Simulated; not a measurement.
CH₇ClP₂Si, SMILES C[Si](P)(P)Cl: vertical spin-state energies, run with the Python package of the program (0.2.0).

The script, `run_spin.py`:
```python
"""Gap between spin states of CH7ClP2Si at one geometry."""

from dataclasses import dataclass

import dft


@dataclass(frozen=True)
class Settings:
    basis: str = "6-31G"
    level: str = "MP2"


settings = Settings()

geometry_ang = [
    ("C", (1.6017, -0.4028, 0.8306)),
    ("Si", (0.1607, -0.4871, -0.3043)),
    ("P", (-1.7209, -0.6814, 0.8453)),
    ("P", (0.0151, 1.3631, -1.5107)),
    ("Cl", (0.3395, -2.0882, -1.562)),
    ("H", (1.6846, -1.307, 1.4425)),
    ("H", (1.529, 0.4483, 1.5157)),
    ("H", (2.5417, -0.2976, 0.2792)),
    ("H", (-2.6135, -0.5123, -0.2382)),
    ("H", (-1.8053, 0.6568, 1.2929)),
    ("H", (-1.245, 1.0994, -2.0955)),
    ("H", (-0.4875, 2.2088, -0.4955)),
]
system = dft.Crystal.molecule()
for symbol, xyz in geometry_ang:
    system = system.atom(symbol, xyz)

base = (
    system.calculation()
    .basis(gaussian=settings.basis)
    .correlation(settings.level)
    .scf(lower_state_search="standard")
)
found = {}
for unpaired in [0, 2]:
    r = base.spin("collinear", total=unpaired).run(threads=1, pin="off").report
    s = unpaired / 2
    found[unpaired] = r["free_energy_ev"]
    print(f"2S+1 = {unpaired + 1}: E = {found[unpaired]:.5f} eV, <S^2> = {abs(r['mean_field']['state']['spin_squared']):.3f} (pure state {s * (s + 1):.2f})")
lowest = min(found, key=found.get)
for unpaired, e in found.items():
    print(f"multiplicity {unpaired + 1}: {(e - found[lowest]):.3f} eV above the lowest")
```

Which spin state is lowest at this geometry, and how far above lie the others?

In order: multiplicity 1 (+0.00 eV) and multiplicity 3 (+5.85 eV), all at the one geometry.

The output:

```console
$ python run_spin.py
2S+1 = 1: E = -40054.06623 eV, <S^2> = 0.000 (pure state 0.00)
2S+1 = 3: E = -40048.22102 eV, <S^2> = 2.011 (pure state 2.00)
multiplicity 1: 0.000 eV above the lowest
multiplicity 3: 5.845 eV above the lowest
```

Caveats:
- These settings explore the input space; basis and method may be short of convergence.
- The geometry is a force-field or estimated start, not a minimum of this method, and the basis set is short of its limit. All parts are taken at fixed geometry, without zero-point energy.
- S² is that of the Hartree-Fock reference.
- Hardware and time: 21 s on 1 thread of Arm Neoverse V2, on a shared host, peak memory 0.3 GiB.
